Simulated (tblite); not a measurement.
**GFN2-xTB run of C2H7NSSi− (SMILES C[C]([S-])[SiH2]N)**

What is the vertical ionisation energy of C2H7NSSi− at GFN2-xTB? Input form: a Python script.

The calculation is run with tblite 0.8.0.

9 further runs of the same task are left out: 9 set aside as unsound or not needed.

## 1. The system as given

The species is C2H7NSSi− (12 atoms), meant as a doublet with charge -1. SMILES: `C[C]([S-])[SiH2]N`. The coordinates come from a GFN2-xTB relaxation. This is one conformer, not always the lowest.

Bond lengths: C1–C2 1.503 Å, C2–S3 1.718 Å, C2–Si4 1.825 Å, Si4–N5 1.761 Å, C1–H6 1.091 Å, C1–H7 1.096 Å, C1–H8 1.097 Å, Si4–H9 1.494 Å, Si4–H10 1.492 Å, N5–H11 1.009 Å, N5–H12 1.009 Å. Some angles: C1–C2–S3 116.8°, C1–C2–Si4 124.3°, S3–C2–Si4 118.1°, C2–Si4–N5 109.1°, C2–C1–H6 110.9°, C2–C1–H7 110.6°, C2–C1–H8 111.4°, C2–Si4–H9 121.1°, C2–Si4–H10 112.2°, N5–Si4–H9 99.8°.

## 2. Energy and forces at GFN2-xTB

Input file input.xyz:

```xyz
12

C     -1.304980    -0.827790     0.822940
C      0.183170    -0.868820     0.614800
S      1.032490    -2.168170     1.350380
Si     1.084620     0.187090    -0.570420
N      0.057310     1.539470    -1.035640
H     -1.732940     0.079560     0.393020
H     -1.546490    -0.863380     1.890900
H     -1.798940    -1.689650     0.357550
H      1.464460    -0.320780    -1.923600
H      2.379170     0.679490    -0.016230
H     -0.340790     2.041850    -0.256450
H      0.522930     2.211120    -1.627240
```

Input file run.py:

```python
# GFN2-xTB energy and gradient
import json
import numpy as np
from tblite.interface import Calculator
from tblite.interface import symbols_to_numbers

symbols = list(map(str, np.loadtxt("input.xyz", skiprows=2, usecols=0, dtype=str, ndmin=1)))
numbers = np.array(symbols_to_numbers(symbols))
positions = np.loadtxt("input.xyz", skiprows=2, usecols=(1, 2, 3), ndmin=2) / 0.5291772

xtb = Calculator("GFN2-xTB", numbers, positions, charge=-1, uhf=1)
xtb.set("accuracy", 0.1)
xtb.add("spin-polarization", 1.0)
result = xtb.singlepoint()

print(f"total energy: {result.get('energy'):.8f} Eh")
eps = np.atleast_2d(result.get("orbital-energies")) * 27.211386
occ = np.atleast_2d(result.get("orbital-occupations"))
filled = occ.sum(axis=0) if eps.shape[0] == 1 else occ[0]
homo = np.nonzero(filled > 0.5)[0].max()
print(f"HOMO {eps[0, homo]:.4f} eV")
if homo + 1 < eps.shape[1]:
    print(f"LUMO {eps[0, homo + 1]:.4f} eV, gap {eps[0, homo + 1] - eps[0, homo]:.4f} eV")
mu = result.get("dipole") * 2.541746
print(f"|mu|: {np.linalg.norm(mu):.4f} D, components " + " ".join(f"{c:.4f}" for c in mu))
q = result.get("charges")
g = result.get("gradient")
print("atom     charge      dE/dx        dE/dy        dE/dz   (Eh/bohr)")
for i, s in enumerate(symbols):
    print(f"{s:<2}{i + 1:<3} {q[i]:9.4f} {g[i, 0]:12.7f} {g[i, 1]:12.7f} {g[i, 2]:12.7f}")
print(f"gradient norm {np.linalg.norm(g):.6f} Eh/bohr")
out = {k: np.asarray(result.get(k)).tolist() for k in ("energy", "gradient", "charges", "dipole", "orbital-energies", "orbital-occupations")}
out.update(symbols=symbols, positions=(positions * 0.529177210903).tolist())
json.dump(out, open("results.json", "w"))
```

Launch:

```bash
$ python run.py
```

What it wrote:

```text
------------------------------------------------------------
  cycle        total energy    energy error   density error
------------------------------------------------------------
      1     -15.64174607717  -1.5806054E+01   2.1157355E-01
      2     -15.89844929203  -2.5670321E-01   9.6379889E-02
      3     -15.91516562668  -1.6716335E-02   7.3793153E-02
      4     -15.91983300217  -4.6673755E-03   4.1995905E-02
      5     -15.92179961421  -1.9666120E-03   2.5236374E-02
      6     -15.92349044549  -1.6908313E-03   1.6583610E-02
      7     -15.92479362132  -1.3031758E-03   8.5614968E-03
      8     -15.92494463351  -1.5101219E-04   2.2952183E-03
      9     -15.92496055006  -1.5916555E-05   6.9354269E-04
     10     -15.92496070494  -1.5487857E-07   1.3278275E-04
     11     -15.92496073301  -2.8064449E-08   4.2035474E-05
     12     -15.92496073607  -3.0669902E-09   1.5548137E-05
     13     -15.92496073662  -5.4311045E-10   7.8504554E-06
     14     -15.92496073696  -3.4113512E-10   3.4782341E-06
     15     -15.92496073700  -3.8735237E-11   6.3756167E-07
------------------------------------------------------------

 total:                                   0.030 sec
total energy: -15.92496074 Eh
HOMO -2.7485 eV
LUMO 0.3200 eV, gap 3.0685 eV
|mu|: 9.7708 D, components -4.4249 7.9507 -3.5601
atom     charge      dE/dx        dE/dy        dE/dz   (Eh/bohr)
C 1     -0.0640    0.0005694    0.0000136   -0.0000866
C 2     -0.0714    0.0005783    0.0000223   -0.0000014
S 3     -0.6917   -0.0006371    0.0006989   -0.0003674
Si4      0.4371   -0.0008592   -0.0006260    0.0008650
N 5     -0.4647   -0.0001137    0.0001188   -0.0000789
H 6     -0.0153    0.0000889   -0.0000251    0.0000463
H 7      0.0014   -0.0000314   -0.0000798    0.0001010
H 8     -0.0032   -0.0001148   -0.0000683   -0.0000592
H 9     -0.1556    0.0002303    0.0000486   -0.0003991
H 10    -0.1611    0.0002562    0.0000353   -0.0000116
H 11     0.1004    0.0000157   -0.0000724   -0.0001221
H 12     0.0882    0.0000173   -0.0000659    0.0001141
gradient norm 0.001994 Eh/bohr
```

It took 0.33 s on 1 thread of Intel Xeon at 2.50GHz (Skylake/Cascade Lake), shared host.

## 3. Singlet neutral C2H7NSSi

Input file xtb_job.py:

```python
import json
import numpy as np
from tblite.interface import Calculator

symbols = ["C", "C", "S", "Si", "N", "H", "H", "H", "H", "H", "H", "H"]
numbers = np.array([6, 6, 16, 14, 7, 1, 1, 1, 1, 1, 1, 1])
positions = np.array([  # bohr
    [-2.466055, -1.564296, 1.555131],
    [0.346141, -1.641832, 1.161804],
    [1.951123, -4.097247, 2.551848],
    [2.049635, 0.353549, -1.077938],
    [0.108300, 2.909177, -1.957076],
    [-3.274782, 0.150347, 0.742700],
    [-2.922443, -1.631552, 3.573283],
    [-3.399504, -3.192976, 0.675672],
    [2.767428, -0.606186, -3.635077],
    [4.495980, 1.284050, -0.030670],
    [-0.644000, 3.858537, -0.484620],
    [0.988194, 4.178411, -3.075038],
])

xtb = Calculator("GFN2-xTB", numbers, positions, charge=0, uhf=0)
xtb.set("verbosity", 0)
xtb.set("accuracy", 0.1)
xtb.add("spin-polarization", 1.0)
wfn = xtb.singlepoint()

print(f"total energy: {wfn.get('energy') * 2625.4996:.8f} kJ/mol")
eps = np.atleast_2d(wfn.get("orbital-energies")) * 27.211386
occ = np.atleast_2d(wfn.get("orbital-occupations"))
filled = occ.sum(axis=0) if eps.shape[0] == 1 else occ[0]
homo = np.nonzero(filled > 0.5)[0].max()
print("  MO   occupation   energy/eV")
for i in range(max(0, homo - 4), min(eps.shape[1], homo + 5)):
    print(f"{i + 1:4d} {filled[i]:10.4f} {eps[0, i]:12.4f}")
mu = wfn.get("dipole") * 2.541746
print(f"Dipole moment: {np.linalg.norm(mu):.4f} D, components " + " ".join(f"{c:.4f}" for c in mu))
q = wfn.get("charges")
g = wfn.get("gradient")
print("atom     charge      dE/dx        dE/dy        dE/dz   (Eh/bohr)")
for i, s in enumerate(symbols):
    print(f"{s:<2}{i + 1:<3} {q[i]:9.4f} {g[i, 0]:12.7f} {g[i, 1]:12.7f} {g[i, 2]:12.7f}")
print(f"gradient norm {np.linalg.norm(g):.6f} Eh/bohr")
out = {k: np.asarray(wfn.get(k)).tolist() for k in ("energy", "gradient", "charges", "dipole", "orbital-energies", "orbital-occupations")}
out.update(symbols=symbols, positions=(positions * 0.529177210903).tolist())
json.dump(out, open("results.json", "w"))
```

Launch:

```bash
$ python xtb_job.py
```

What it wrote:

```text
total energy: -41258.73492591 kJ/mol
  MO   occupation   energy/eV
  11     1.0000     -11.8246
  12     1.0000     -11.7317
  13     1.0000     -11.1557
  14     1.0000     -10.8441
  15     1.0000      -9.5418
  16     0.0000      -8.6929
  17     0.0000      -4.8743
  18     0.0000      -4.6217
  19     0.0000      -4.0261
Dipole moment: 3.3247 D, components -1.7811 2.7451 -0.5878
atom     charge      dE/dx        dE/dy        dE/dz   (Eh/bohr)
C 1     -0.1053   -0.0050589   -0.0051840   -0.0004210
C 2     -0.0090    0.0055432    0.0582386   -0.0328709
S 3     -0.2687    0.0207556   -0.0372624    0.0193160
Si4      0.4839   -0.0233208   -0.0358508    0.0340257
N 5     -0.4239   -0.0073395    0.0103595   -0.0094223
H 6      0.0498   -0.0011653    0.0015931   -0.0001007
H 7      0.0684   -0.0018678    0.0011302    0.0030317
H 8      0.0735   -0.0050739   -0.0022873   -0.0013668
H 9     -0.0759    0.0062237    0.0043102   -0.0103744
H 10    -0.0884    0.0063350    0.0057410   -0.0033538
H 11     0.1492    0.0028175   -0.0020667    0.0003920
H 12     0.1463    0.0021512    0.0012788    0.0011447
gradient norm 0.101512 Eh/bohr
```

It took 0.31 s on 1 thread of Intel Xeon at 2.50GHz (Skylake/Cascade Lake), shared host.

## 4. Outcome

Level: GFN2-xTB.

| quantity | value |
| --- | --- |
| doublet C2H7NSSi−: total energy | -15.92496 Eh |
| doublet C2H7NSSi−: HOMO energy (as the program lists it) | -2.75 eV |
| doublet C2H7NSSi−: LUMO energy (as the program lists it) | 0.32 eV |
| doublet C2H7NSSi−: largest force on an atom | 0.070 eV/Å |
| singlet neutral C2H7NSSi: total energy | -15.71462 Eh |
| singlet neutral C2H7NSSi: dipole moment | 3.32 D |
| singlet neutral C2H7NSSi: HOMO energy | -9.54 eV |
| singlet neutral C2H7NSSi: LUMO energy | -8.69 eV |
| singlet neutral C2H7NSSi: HOMO–LUMO gap | 0.85 eV |
| singlet neutral C2H7NSSi: largest force on an atom | 3.451 eV/Å |
| vertical detachment energy (to the singlet neutral) | 5.724 eV |

What this shows: Removing an electron at fixed nuclei costs 5.72 eV (552 kJ/mol). Only the singlet of the ionised species was computed; a triplet could lie lower. xTB total energies overstate such differences by several eV unless an empirical shift is taken off; none is applied here. Mulliken charges (singlet neutral C2H7NSSi) run from -0.42 on N5 to +0.48 on Si4.
